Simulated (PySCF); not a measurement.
# C4H7NSi: core binding energies at several levels of theory, part 2 of 3

PySCF 2.14.0. Atoms count from 0. Earlier steps stand in the parts before.

## (6) Core holes by ΔSCF: PBE, X2C

The job: settings as JSON, then the geometry in Å.

```
{"job": {"kind": "xps", "xc": "PBE"}, "charge": 0, "multiplicity": 1}
N      2.268243     0.367112    -0.405456
Si     0.815291     0.161309     0.509601
C     -0.573142     1.311893    -0.009030
C     -1.657742     0.547739    -0.246433
C     -1.493918    -0.920832    -0.091779
C     -0.272548    -1.361718     0.270137
H      3.126735    -0.055038    -0.070127
H      2.224987     0.334002    -1.418357
H      1.212005     0.295075     1.945665
H     -0.592821     2.400440    -0.093304
H     -2.633518     0.951972    -0.540186
H     -2.353263    -1.578142    -0.269052
H     -0.060686    -2.423462     0.416986
```

Level: delta-SCF UKS PBE, pcX-2 on the ionised atom, pcseg-1 elsewhere, spin-free X2C.

Log:

```text
ground state, core basis on atom 0 (N), 154 functions
  cycle   1  E = -500.95761993  |g| = 6.62e-01
  cycle   2  E = -500.75465113  |g| = 1.12e+00
  cycle   3  E = -501.05815303  |g| = 1.73e-01
  cycle   4  E = -501.06531259  |g| = 6.63e-02
  cycle   5  E = -501.06626250  |g| = 3.59e-02
  cycle   6  E = -501.06658991  |g| = 7.99e-03
  cycle   7  E = -501.06660862  |g| = 2.40e-03
  cycle   8  E = -501.06661103  |g| = 1.56e-03
  cycle   9  E = -501.06660987  |g| = 2.31e-04
  E(ground) = -501.06693043 Eh
hole in N 1s of atom 0
  cycle   1  E = -485.53402791  |g| = 1.88e+00
  cycle   2  E = -482.96606973  |g| = 2.65e+00
  cycle   3  E = -485.86789135  |g| = 7.77e-01
  cycle   4  E = -486.11858538  |g| = 4.33e-01
  cycle   5  E = -486.18442404  |g| = 2.93e-01
  cycle   6  E = -486.22463856  |g| = 1.12e-01
  cycle   7  E = -486.23132418  |g| = 1.17e-02
  cycle   8  E = -486.23137691  |g| = 5.95e-03
  cycle   9  E = -486.23138591  |g| = 4.38e-03
  cycle  10  E = -486.23139852  |g| = 8.44e-04
  cycle  11  E = -486.23139696  |g| = 2.51e-04
  E(ion) = -486.23158986 Eh   <S^2> = 0.7583   hole on atom = 1.000   binding energy = 403.690 eV
ground state, core basis on atom 1 (Si), 165 functions
  cycle   1  E = -501.12596470  |g| = 2.69e-01
  cycle   2  E = -501.12570437  |g| = 6.02e-02
  cycle   3  E = -501.12408362  |g| = 9.16e-02
  cycle   4  E = -501.12602182  |g| = 3.44e-02
  cycle   5  E = -501.12632258  |g| = 4.44e-03
  cycle   6  E = -501.12632678  |g| = 1.45e-03
  cycle   7  E = -501.12632705  |g| = 1.77e-04
  E(ground) = -501.12666436 Eh
hole in Si 1s of atom 1
  cycle   1  E = -432.30886309  |g| = 4.42e+00
  cycle   2  E = -431.86104233  |g| = 2.52e+00
  cycle   3  E = -432.27786010  |g| = 1.34e+00
  cycle   4  E = -433.04784130  |g| = 7.62e-01
  cycle   5  E = -433.33602149  |g| = 3.35e-01
  cycle   6  E = -433.39207728  |g| = 7.46e-02
  cycle   7  E = -433.39334628  |g| = 5.11e-02
  cycle   8  E = -433.39457982  |g| = 1.25e-02
  cycle   9  E = -433.39465485  |g| = 4.87e-03
  cycle  10  E = -433.39466638  |g| = 2.42e-03
  cycle  11  E = -433.39467011  |g| = 2.59e-04
  E(ion) = -433.39496418 Eh   <S^2> = 0.7513   hole on atom = 1.000   binding energy = 1843.073 eV
hole in Si 2p of atom 1
  cycle   1  E = -496.89721229  |g| = 1.24e+00
  cycle   2  E = -496.38269397  |g| = 1.45e+00
  cycle   3  E = -497.01348873  |g| = 6.02e-01
  cycle   4  E = -497.18180715  |g| = 2.92e-01
  cycle   5  E = -497.22482752  |g| = 9.11e-02
  cycle   6  E = -497.22846101  |g| = 3.53e-02
  cycle   7  E = -497.22903522  |g| = 7.74e-03
  cycle   8  E = -497.22905997  |g| = 3.80e-03
  cycle   9  E = -497.22906441  |g| = 2.16e-03
  cycle  10  E = -497.22906748  |g| = 3.33e-04
  E(ion) = -497.22934234 Eh   <S^2> = 0.7515   hole on atom = 1.002   binding energy = 106.052 eV
  2p3/2 = 105.832 eV   2p1/2 = 106.455 eV
ground state, core basis on atom 2 (C), 154 functions
  cycle   1  E = -501.05462087  |g| = 7.60e-02
  cycle   2  E = -501.05397316  |g| = 5.46e-02
  cycle   3  E = -501.05336861  |g| = 7.11e-02
  cycle   4  E = -501.05476435  |g| = 1.60e-02
  cycle   5  E = -501.05483445  |g| = 3.49e-03
  cycle   6  E = -501.05483687  |g| = 6.78e-04
  cycle   7  E = -501.05483816  |g| = 4.27e-04
  E(ground) = -501.05506499 Eh
hole in C 1s of atom 2
  cycle   1  E = -489.86003426  |g| = 1.53e+00
  cycle   2  E = -487.99322109  |g| = 2.37e+00
  cycle   3  E = -490.18558856  |g| = 6.91e-01
  cycle   4  E = -490.19578861  |g| = 6.69e-01
  cycle   5  E = -490.43047199  |g| = 1.73e-01
  cycle   6  E = -490.44293417  |g| = 9.29e-02
  cycle   7  E = -490.44754483  |g| = 3.11e-02
  cycle   8  E = -490.44797512  |g| = 1.60e-02
  cycle   9  E = -490.44811262  |g| = 1.71e-03
  cycle  10  E = -490.44811673  |g| = 7.36e-04
  cycle  11  E = -490.44811774  |g| = 4.78e-04
  E(ion) = -490.44838821 Eh   <S^2> = 0.7729   hole on atom = 1.000   binding energy = 288.622 eV
ground state, core basis on atom 3 (C), 154 functions
  cycle   1  E = -501.05478057  |g| = 7.60e-02
  cycle   2  E = -501.05359337  |g| = 7.06e-02
  cycle   3  E = -501.05339356  |g| = 7.41e-02
  cycle   4  E = -501.05494375  |g| = 8.13e-03
  cycle   5  E = -501.05496130  |g| = 2.24e-03
  cycle   6  E = -501.05496315  |g| = 7.19e-04
  cycle   7  E = -501.05496283  |g| = 1.70e-04
  E(ground) = -501.05507146 Eh
hole in C 1s of atom 3
  cycle   1  E = -489.83567877  |g| = 1.53e+00
  cycle   2  E = -486.87546361  |g| = 2.61e+00
  cycle   3  E = -489.80929004  |g| = 1.03e+00
  cycle   4  E = -490.27908250  |g| = 5.11e-01
  cycle   5  E = -490.34221355  |g| = 3.47e-01
  cycle   6  E = -490.40066502  |g| = 1.27e-01
  cycle   7  E = -490.40944967  |g| = 2.48e-02
  cycle   8  E = -490.40972818  |g| = 1.37e-02
  cycle   9  E = -490.40982112  |g| = 6.00e-03
  cycle  10  E = -490.40984438  |g| = 1.64e-03
  cycle  11  E = -490.40984973  |g| = 1.09e-03
  cycle  12  E = -490.40985178  |g| = 5.28e-04
  cycle  13  E = -490.40985218  |g| = 1.13e-04
  E(ion) = -490.41000246 Eh   <S^2> = 0.7830   hole on atom = 1.000   binding energy = 289.667 eV
```

It took 39 s on 1 thread of Arm Neoverse N1, shared host; peak memory 0.58 GiB.

Binding energies by hole, beside the orbital energy of the ground state; the difference holds orbital relaxation and, for a density functional, its self-interaction error:

```csv
hole,stands for,environment,ΔSCF (eV; 2p as the shell's mean),−ε (eV),⟨S²⟩
N1s on N0,N0,"nitrogen bonded to Si, 2 H",403.69,380.2,0.758
Si1s on Si1,Si1,"silicon bonded to 2 C, N, H, in a 5-membered ring",1843.07,1783.3,0.751
Si2p on Si1,Si1,"silicon bonded to 2 C, N, H, in a 5-membered ring",106.04,93.8,0.751
C1s on C2,"C2, C5",alkene CH,288.62,268.7,0.773
C1s on C3,"C3, C4",alkene CH,289.67,269.4,0.783
```

Each hole run stands for the others of its class of like atoms.

With the spin-orbit splitting: Si1 2p3/2 105.83, 2p1/2 106.46 eV. The table gives each 2p level as the mean over the whole 2p shell (two parts 2p3/2, one part 2p1/2), which differs a little from the single hole in the log.

## (7) Core holes by ΔSCF: HF, X2C

Settings changed since step 6:

```diff
@@ -1,2 +1,2 @@
-{"job": {"kind": "xps", "xc": "PBE"}, "charge": 0, "multiplicity": 1}
+{"job": {"kind": "xps", "xc": "HF"}, "charge": 0, "multiplicity": 1}
 N      2.268243     0.367112    -0.405456
```

Method: delta-SCF UKS HF, pcX-2 on the ionised atom, pcseg-1 elsewhere, spin-free X2C.

Log:

```text
ground state, core basis on atom 0 (N), 154 functions
  cycle   1  E = -499.44221275  |g| = 4.31e-01
  cycle   2  E = -499.50696938  |g| = 1.59e-01
  cycle   3  E = -499.51384113  |g| = 7.86e-02
  cycle   4  E = -499.51565072  |g| = 9.90e-03
  cycle   5  E = -499.51569111  |g| = 3.59e-03
  cycle   6  E = -499.51569648  |g| = 1.16e-03
  cycle   7  E = -499.51569728  |g| = 2.92e-04
  E(ground) = -499.51569728 Eh
hole in N 1s of atom 0
  cycle   1  E = -483.97042327  |g| = 1.84e+00
  cycle   2  E = -484.40161682  |g| = 9.90e-01
  cycle   3  E = -484.65797383  |g| = 1.03e-01
  cycle   4  E = -484.66177284  |g| = 2.21e-02
  cycle   5  E = -484.66224933  |g| = 1.33e-02
  cycle   6  E = -484.66247152  |g| = 6.20e-03
  cycle   7  E = -484.66252817  |g| = 2.25e-03
  cycle   8  E = -484.66253447  |g| = 8.62e-04
  cycle   9  E = -484.66253556  |g| = 2.84e-04
  E(ion) = -484.66253556 Eh   <S^2> = 0.7752   hole on atom = 1.000   binding energy = 404.175 eV
ground state, core basis on atom 1 (Si), 165 functions
  cycle   1  E = -499.57665726  |g| = 7.52e-02
  cycle   2  E = -499.57694848  |g| = 1.08e-02
  cycle   3  E = -499.57696866  |g| = 4.91e-03
  cycle   4  E = -499.57697419  |g| = 9.71e-04
  cycle   5  E = -499.57697461  |g| = 3.18e-04
  E(ground) = -499.57697461 Eh
hole in Si 1s of atom 1
  cycle   1  E = -430.63815869  |g| = 4.32e+00
  cycle   2  E = -431.55836488  |g| = 1.03e+00
  cycle   3  E = -431.67835795  |g| = 1.32e-01
  cycle   4  E = -431.68495405  |g| = 4.87e-02
  cycle   5  E = -431.68618039  |g| = 9.64e-03
  cycle   6  E = -431.68625541  |g| = 3.79e-03
  cycle   7  E = -431.68627695  |g| = 1.66e-03
  cycle   8  E = -431.68628346  |g| = 9.97e-04
  cycle   9  E = -431.68628611  |g| = 6.30e-04
  cycle  10  E = -431.68628785  |g| = 4.48e-04
  E(ion) = -431.68628785 Eh   <S^2> = 0.7544   hole on atom = 1.000   binding energy = 1847.400 eV
hole in Si 2p of atom 1
  cycle   1  E = -495.35241987  |g| = 1.21e+00
  cycle   2  E = -495.62190919  |g| = 4.39e-01
  cycle   3  E = -495.67017516  |g| = 6.30e-02
  cycle   4  E = -495.67207434  |g| = 2.73e-02
  cycle   5  E = -495.67253698  |g| = 7.68e-03
  cycle   6  E = -495.67261585  |g| = 4.00e-03
  cycle   7  E = -495.67265050  |g| = 1.93e-03
  cycle   8  E = -495.67266117  |g| = 1.20e-03
  cycle   9  E = -495.67266597  |g| = 9.15e-04
  cycle  10  E = -495.67267009  |g| = 8.29e-04
  cycle  11  E = -495.67267463  |g| = 7.90e-04
  cycle  12  E = -495.67268144  |g| = 7.69e-04
  cycle  13  E = -495.67268391  |g| = 7.79e-04
  cycle  14  E = -495.67268160  |g| = 7.32e-04
  cycle  15  E = -495.67267991  |g| = 5.46e-04
  cycle  16  E = -495.67268047  |g| = 2.96e-04
  E(ion) = -495.67268047 Eh   <S^2> = 0.7612   hole on atom = 1.002   binding energy = 106.241 eV
  2p3/2 = 106.053 eV   2p1/2 = 106.648 eV
ground state, core basis on atom 2 (C), 154 functions
  cycle   1  E = -499.50433319  |g| = 2.95e-02
  cycle   2  E = -499.50446214  |g| = 5.53e-03
  cycle   3  E = -499.50447184  |g| = 2.69e-03
  cycle   4  E = -499.50447395  |g| = 5.61e-04
  cycle   5  E = -499.50447415  |g| = 1.87e-04
  E(ground) = -499.50447415 Eh
hole in C 1s of atom 2
  cycle   1  E = -488.28842251  |g| = 1.50e+00
  cycle   2  E = -488.57488891  |g| = 9.29e-01
  cycle   3  E = -488.86979238  |g| = 1.28e-01
  cycle   4  E = -488.87871215  |g| = 3.61e-02
  cycle   5  E = -488.88010011  |g| = 2.15e-02
  cycle   6  E = -488.88134205  |g| = 1.32e-02
  cycle   7  E = -488.88201934  |g| = 1.00e-02
  cycle   8  E = -488.88244720  |g| = 8.45e-03
  cycle   9  E = -488.88300344  |g| = 7.09e-03
  cycle  10  E = -488.88349629  |g| = 6.57e-03
  cycle  11  E = -488.88386701  |g| = 6.27e-03
  cycle  12  E = -488.88440749  |g| = 5.62e-03
  cycle  13  E = -488.88526897  |g| = 2.58e-03
  cycle  14  E = -488.88527222  |g| = 1.24e-03
  cycle  15  E = -488.88528706  |g| = 5.39e-04
  cycle  16  E = -488.88528734  |g| = 2.78e-04
  E(ion) = -488.88528734 Eh   <S^2> = 1.1305   hole on atom = 1.000   binding energy = 288.963 eV
ground state, core basis on atom 3 (C), 154 functions
  cycle   1  E = -499.50420307  |g| = 2.84e-02
  cycle   2  E = -499.50429671  |g| = 7.76e-03
  cycle   3  E = -499.50430895  |g| = 4.20e-03
  cycle   4  E = -499.50431336  |g| = 4.55e-04
  E(ground) = -499.50431336 Eh
hole in C 1s of atom 3
  cycle   1  E = -488.25413482  |g| = 1.50e+00
  cycle   2  E = -488.53068400  |g| = 9.26e-01
  cycle   3  E = -488.82019529  |g| = 1.49e-01
  cycle   4  E = -488.83123103  |g| = 4.75e-02
  cycle   5  E = -488.83303749  |g| = 2.51e-02
  cycle   6  E = -488.83478809  |g| = 1.95e-02
  cycle   7  E = -488.83640796  |g| = 1.72e-02
  cycle   8  E = -488.83810732  |g| = 1.62e-02
  cycle   9  E = -488.84024457  |g| = 1.45e-02
  cycle  10  E = -488.84239447  |g| = 1.31e-02
  cycle  11  E = -488.84352531  |g| = 1.23e-02
  cycle  12  E = -488.84502568  |g| = 9.91e-03
  cycle  13  E = -488.84634901  |g| = 4.54e-03
  cycle  14  E = -488.84633021  |g| = 4.53e-03
  cycle  15  E = -488.84637345  |g| = 2.82e-03
  cycle  16  E = -488.84642659  |g| = 1.56e-03
  cycle  17  E = -488.84644210  |g| = 2.06e-04
  E(ion) = -488.84644210 Eh   <S^2> = 1.4111   hole on atom = 1.000   binding energy = 290.015 eV
```

Wall time 50 s (1 thread of Arm Neoverse N1, shared host); peak memory 0.52 GiB.

Binding energies by hole, beside the orbital energy of the ground state; the difference holds orbital relaxation and, for a density functional, its self-interaction error:

| hole | stands for | environment | ΔSCF (eV; 2p as the shell's mean) | −ε (eV) | ⟨S²⟩ |
| --- | --- | --- | --- | --- | --- |
| N1s on N0 | N0 | nitrogen bonded to Si, 2 H | 404.18 | 423.0 | 0.775 |
| Si1s on Si1 | Si1 | silicon bonded to 2 C, N, H, in a 5-membered ring | 1847.40 | 1875.9 | 0.754 |
| Si2p on Si1 | Si1 | silicon bonded to 2 C, N, H, in a 5-membered ring | 106.25 | 115.0 | 0.761 |
| C1s on C2 | C2, C5 | alkene CH | 288.96 (doubtful) | 305.2 | 1.131 |
| C1s on C3 | C3, C4 | alkene CH | 290.02 (doubtful) | 306.1 | 1.411 |

Each hole run stands for the others of its class of like atoms.

Doubtful: the ion did not converge, its hole moved, or its ⟨S²⟩ is well above 0.75.

With the spin-orbit splitting: Si1 2p3/2 106.05, 2p1/2 106.65 eV. The table gives each 2p level as the mean over the whole 2p shell (two parts 2p3/2, one part 2p1/2), which differs a little from the single hole in the log.

## (8) X-ray photoelectron lines: SCAN, X2C

Settings changed since step 7:

```diff
@@ -1,2 +1,2 @@
-{"job": {"kind": "xps", "xc": "HF"}, "charge": 0, "multiplicity": 1}
+{"job": {"kind": "xps", "basis": "pcX-1"}, "charge": 0, "multiplicity": 1}
 N      2.268243     0.367112    -0.405456
```

Level: delta-SCF UKS SCAN, pcX-1 on the ionised atom, pcseg-1 elsewhere, spin-free X2C.

Log:

```text
ground state, core basis on atom 0 (N), 133 functions
  cycle   1  E = -501.24695741  |g| = 6.15e-01
  cycle   2  E = -501.15774632  |g| = 8.62e-01
  cycle   3  E = -501.33669383  |g| = 1.25e-01
  cycle   4  E = -501.34023064  |g| = 5.29e-02
  cycle   5  E = -501.34092110  |g| = 2.25e-02
  cycle   6  E = -501.34104578  |g| = 8.00e-03
  cycle   7  E = -501.34105889  |g| = 1.74e-03
  cycle   8  E = -501.34105823  |g| = 1.09e-03
  cycle   9  E = -501.34105813  |g| = 3.75e-04
  E(ground) = -501.38277544 Eh
hole in N 1s of atom 0
  cycle   1  E = -485.77978168  |g| = 1.85e+00
  cycle   2  E = -483.68720022  |g| = 2.37e+00
  cycle   3  E = -486.13730933  |g| = 7.64e-01
  cycle   4  E = -486.41473629  |g| = 3.16e-01
  cycle   5  E = -486.44415477  |g| = 2.30e-01
  cycle   6  E = -486.46964902  |g| = 8.91e-02
  cycle   7  E = -486.47393215  |g| = 9.02e-03
  cycle   8  E = -486.47398004  |g| = 2.71e-03
  cycle   9  E = -486.47398256  |g| = 1.64e-03
  cycle  10  E = -486.47398402  |g| = 1.09e-03
  cycle  11  E = -486.47398538  |g| = 4.08e-04
  E(ion) = -486.51434377 Eh   <S^2> = 0.7640   hole on atom = 1.000   binding energy = 404.591 eV
ground state, core basis on atom 1 (Si), 145 functions
  cycle   1  E = -501.43980391  |g| = 1.84e-01
  cycle   2  E = -501.43943416  |g| = 6.19e-02
  cycle   3  E = -501.43900354  |g| = 7.08e-02
  cycle   4  E = -501.44015323  |g| = 9.70e-03
  cycle   5  E = -501.44016437  |g| = 5.57e-03
  cycle   6  E = -501.44017292  |g| = 5.58e-04
  cycle   7  E = -501.44017336  |g| = 1.18e-04
  E(ground) = -501.44151955 Eh
hole in Si 1s of atom 1
  cycle   1  E = -432.51674882  |g| = 4.35e+00
  cycle   2  E = -432.53305108  |g| = 2.16e+00
  cycle   3  E = -432.92377186  |g| = 1.02e+00
  cycle   4  E = -433.38644207  |g| = 5.57e-01
  cycle   5  E = -433.54973213  |g| = 1.97e-01
  cycle   6  E = -433.57040778  |g| = 4.55e-02
  cycle   7  E = -433.57095245  |g| = 2.95e-02
  cycle   8  E = -433.57135859  |g| = 7.47e-03
  cycle   9  E = -433.57138163  |g| = 4.41e-03
  cycle  10  E = -433.57139024  |g| = 2.01e-03
  cycle  11  E = -433.57139288  |g| = 3.57e-04
  E(ion) = -433.58141615 Eh   <S^2> = 0.7521   hole on atom = 1.000   binding energy = 1846.567 eV
hole in Si 2p of atom 1
  cycle   1  E = -497.17465468  |g| = 1.24e+00
  cycle   2  E = -496.93620046  |g| = 1.18e+00
  cycle   3  E = -497.35263736  |g| = 4.87e-01
  cycle   4  E = -497.47271627  |g| = 2.07e-01
  cycle   5  E = -497.49458660  |g| = 5.83e-02
  cycle   6  E = -497.49621333  |g| = 2.18e-02
  cycle   7  E = -497.49643423  |g| = 6.05e-03
  cycle   8  E = -497.49644463  |g| = 3.55e-03
  cycle   9  E = -497.49645129  |g| = 1.01e-03
  cycle  10  E = -497.49645240  |g| = 5.99e-04
  cycle  11  E = -497.49645232  |g| = 7.58e-05
  E(ion) = -497.50894678 Eh   <S^2> = 0.7514   hole on atom = 1.003   binding energy = 107.011 eV
  2p3/2 = 106.790 eV   2p1/2 = 107.411 eV
ground state, core basis on atom 2 (C), 133 functions
  cycle   1  E = -501.34070828  |g| = 4.85e-02
  cycle   2  E = -501.33958402  |g| = 7.83e-02
  cycle   3  E = -501.34113553  |g| = 2.22e-02
  cycle   4  E = -501.34128654  |g| = 3.82e-03
  cycle   5  E = -501.34129236  |g| = 1.10e-03
  cycle   6  E = -501.34129180  |g| = 3.51e-04
  E(ground) = -501.38516837 Eh
hole in C 1s of atom 2
  cycle   1  E = -490.11442876  |g| = 1.51e+00
  cycle   2  E = -488.90496997  |g| = 2.04e+00
  cycle   3  E = -490.52503589  |g| = 5.63e-01
  cycle   4  E = -490.58570829  |g| = 4.27e-01
  cycle   5  E = -490.69446934  |g| = 1.48e-01
  cycle   6  E = -490.70561278  |g| = 5.52e-02
  cycle   7  E = -490.70720555  |g| = 1.01e-02
  cycle   8  E = -490.70729750  |g| = 7.26e-03
  cycle   9  E = -490.70735587  |g| = 4.99e-03
  cycle  10  E = -490.70741413  |g| = 3.51e-03
  cycle  11  E = -490.70746894  |g| = 2.95e-03
  cycle  12  E = -490.70753082  |g| = 2.62e-03
  cycle  13  E = -490.70756299  |g| = 1.23e-03
  cycle  14  E = -490.70756684  |g| = 5.15e-04
  cycle  15  E = -490.70756663  |g| = 2.37e-04
  E(ion) = -490.75055071 Eh   <S^2> = 0.8287   hole on atom = 1.000   binding energy = 289.383 eV
ground state, core basis on atom 3 (C), 133 functions
  cycle   1  E = -501.34143065  |g| = 5.88e-02
  cycle   2  E = -501.33730057  |g| = 1.33e-01
  cycle   3  E = -501.34227480  |g| = 8.18e-03
  cycle   4  E = -501.34229156  |g| = 5.34e-03
  cycle   5  E = -501.34229812  |g| = 1.47e-03
  cycle   6  E = -501.34229963  |g| = 7.17e-04
  cycle   7  E = -501.34229762  |g| = 1.58e-04
  E(ground) = -501.38584429 Eh
hole in C 1s of atom 3
  cycle   1  E = -490.08707453  |g| = 1.51e+00
  cycle   2  E = -487.62987845  |g| = 2.33e+00
  cycle   3  E = -490.12981524  |g| = 9.71e-01
  cycle   4  E = -490.58936419  |g| = 3.92e-01
  cycle   5  E = -490.62210152  |g| = 2.80e-01
  cycle   6  E = -490.66138162  |g| = 1.00e-01
  cycle   7  E = -490.66709615  |g| = 1.91e-02
  cycle   8  E = -490.66749376  |g| = 1.18e-02
  cycle   9  E = -490.66775617  |g| = 1.06e-02
  cycle  10  E = -490.66797327  |g| = 8.47e-03
  cycle  11  E = -490.66828984  |g| = 8.24e-03
  cycle  12  E = -490.66875832  |g| = 5.61e-03
  cycle  13  E = -490.66881079  |g| = 3.07e-03
  cycle  14  E = -490.66883165  |g| = 2.44e-03
  cycle  15  E = -490.66885067  |g| = 8.62e-04
  cycle  16  E = -490.66885075  |g| = 2.93e-04
  E(ion) = -490.71107166 Eh   <S^2> = 0.9533   hole on atom = 1.000   binding energy = 290.475 eV
```

Run time: 54 s. Hardware: 1 thread of Arm Neoverse N1, shared host; peak memory 0.45 GiB.

Binding energies by hole, beside the orbital energy of the ground state; the difference holds orbital relaxation and, for a density functional, its self-interaction error:

```csv
hole,stands for,environment,ΔSCF (eV; 2p as the shell's mean),−ε (eV),⟨S²⟩
N1s on N0,N0,"nitrogen bonded to Si, 2 H",404.59,385.3,0.764
Si1s on Si1,Si1,"silicon bonded to 2 C, N, H, in a 5-membered ring",1846.57,1793.3,0.752
Si2p on Si1,Si1,"silicon bonded to 2 C, N, H, in a 5-membered ring",107.00,96.1,0.751
C1s on C2,"C2, C5",alkene CH,289.38,273.1,0.829
C1s on C3,"C3, C4",alkene CH,290.48 (doubtful),273.9,0.953
```

Each hole run stands for the others of its class of like atoms.

Doubtful: the ion did not converge, its hole moved, or its ⟨S²⟩ is well above 0.75.

With the spin-orbit splitting: Si1 2p3/2 106.79, 2p1/2 107.41 eV. The table gives each 2p level as the mean over the whole 2p shell (two parts 2p3/2, one part 2p1/2), which differs a little from the single hole in the log.

(Continued in part 3 of 3.)
